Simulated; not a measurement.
**Cs (diamond type): a single-point run**

Aim: a sound single-point run of Cs (diamond type). The structure is shown as the input types it.

Computed with an electronic-structure code (DFT, LDA, PAW with the program's default frozen-core files, scalar-relativistic, unless a step's input says otherwise).

### Step 1. Starting point

It takes space group Fd-3m (No. 227, cubic). Conventional cell: a = 10.733 Å, b = 10.733 Å, c = 10.733 Å, α = 90.00°, β = 90.00°, γ = 90.00°.

Structure file:

```xyz
2
Lattice="0.0000 5.3664 5.3664 5.3664 0.0000 5.3664 5.3664 5.3664 0.0000" Properties=species:S:1:pos:R:3 pbc="T T T"
Cs   -1.3416   -1.3416   -1.3416
Cs    1.3416    1.3416    1.3416
```

### Step 2. The calculation

input.yaml

```yaml
crystal:
  lattice:
    - [0.0, 5.3663886678, 5.3663886678]
    - [5.3663886678, 0.0, 5.3663886678]
    - [5.3663886678, 5.3663886678, 0.0]
  atoms:
    - { symbol: Cs, position: [-0.125, -0.125, -0.125] }
    - { symbol: Cs, position: [0.125, 0.125, 0.125] }
kpoints:
  mp_grid: { grid: [7, 7, 7] }
  band_path:
    path:
      - [0.0, 0.0, 0.0]
      - [0.5, 0.0, 0.5]
      - [0.625, 0.25, 0.625]
      - [0.375, 0.375, 0.75]
      - [0.0, 0.0, 0.0]
      - [0.5, 0.5, 0.5]
      - [0.5, 0.25, 0.75]
      - [0.5, 0.0, 0.5]
    npoints: 8
scf:
  occupations: { method: fermi_dirac, width: 0.08 }
  mixing: { algorithm: anderson, beta: 1.5, ndim: 1, preconditioner: none }
  max_iter: 80
hamiltonian:
  xc: lda
  pseudopotentials: { kind: paw }
output:
  forces: true
  stress: true
  eigenvalues: true
  populations: true
```

Run with:

```bash
$ dft run input.yaml --threads 1 --pin off --max-ram 2048MiB --backend cpu --events-out ev --progress --plain --runs-dir out
```

Standard output:

```text
Error: invalid value for `scf.mixing.beta`: must be finite and in (0, 1]; got 1.5
```

Wall time 0.03 s (1 thread of Arm Neoverse V1, shared host); peak memory 0.031 GiB.

### Step 3. Reading the log

The program refused the input before any cycle. Its message: «invalid value for `scf.mixing.beta`: must be finite and in (0, 1]; got 1.5»

A value lies outside the range that the key allows.

Remedy: set an allowed value.

### Step 4. Outcome

```
quantity               value
  ending             refused
   cause  value out of range
```

**Reading.** Nothing from this run should be quoted.
